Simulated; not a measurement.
# PbS (Fm-3m): dielectric-dependent hybrid calculation

Program: an electronic-structure code, driven from Python. The levels of theory stand in the script. These are calculated values, not measurements.

**1. Starting point**

The structure is cubic, space group Fm-3m (No. 225). The conventional cell has a = 5.931 Å, b = 5.931 Å, c = 5.931 Å, α = 90.00°, β = 90.00°, γ = 90.00°. Pb (site symmetry m-3m) is surrounded by 6 S at 2.97 Å. S (site symmetry m-3m) has 6 Pb at 2.97 Å as nearest neighbours.

No structure file is read: the coordinates are typed or built in the script.

**2. The script**

run_ddh.py reads:

```python
"""A hybrid whose exact exchange is one over the dielectric constant of PbS."""

import warnings

import dft
import numpy as np


def count_gap(report):
    # lowest empty less highest filled band, counting bands; zero where they overlap
    return max(report.get("gap_by_band_count_ev") or 0.0, 0.0)

warnings.simplefilter("ignore", dft.DeckWarning)

lattice = dft.Lattice.of(
    (0.0, 2.96575, 2.96575),
    (2.96575, 0.0, 2.96575),
    (2.96575, 2.96575, 0.0),
)
sites = [
    ("Pb", (0.0, 0.0, 0.0)),
    ("S", (0.5, 0.5, 0.5)),
]
pbs = dft.Crystal(lattice=lattice)
for symbol, position in sites:
    pbs = pbs.atom(symbol, position)

calculation = pbs.calculation()
calculation = calculation.kpoints(4).occupations("fixed")
calculation = calculation.band_table()
semilocal = calculation.functional("pbe").run(threads=1, backend="cpu").report
hybrid = calculation.functional(exchange="pbe", correlation="pbe", exact_fraction="inverse_dielectric").run(threads=1, backend="cpu").report
alpha = hybrid["hybrid"]["exact_exchange_fraction"]
print(f"fraction of exact exchange {alpha:.4f}, so eps_inf = {1 / alpha:.2f} on this mesh")
print(f"gap by band count: {count_gap(semilocal):.3f} eV semilocal, {count_gap(hybrid):.3f} eV hybrid")
```

**3. Running it**

Started as:

```bash
> python run_ddh.py
```

Q: Estimate wall time and peak memory on 1 thread of Arm Neoverse V2, shared host.

About 26 s, with a peak of 0.82 GiB.
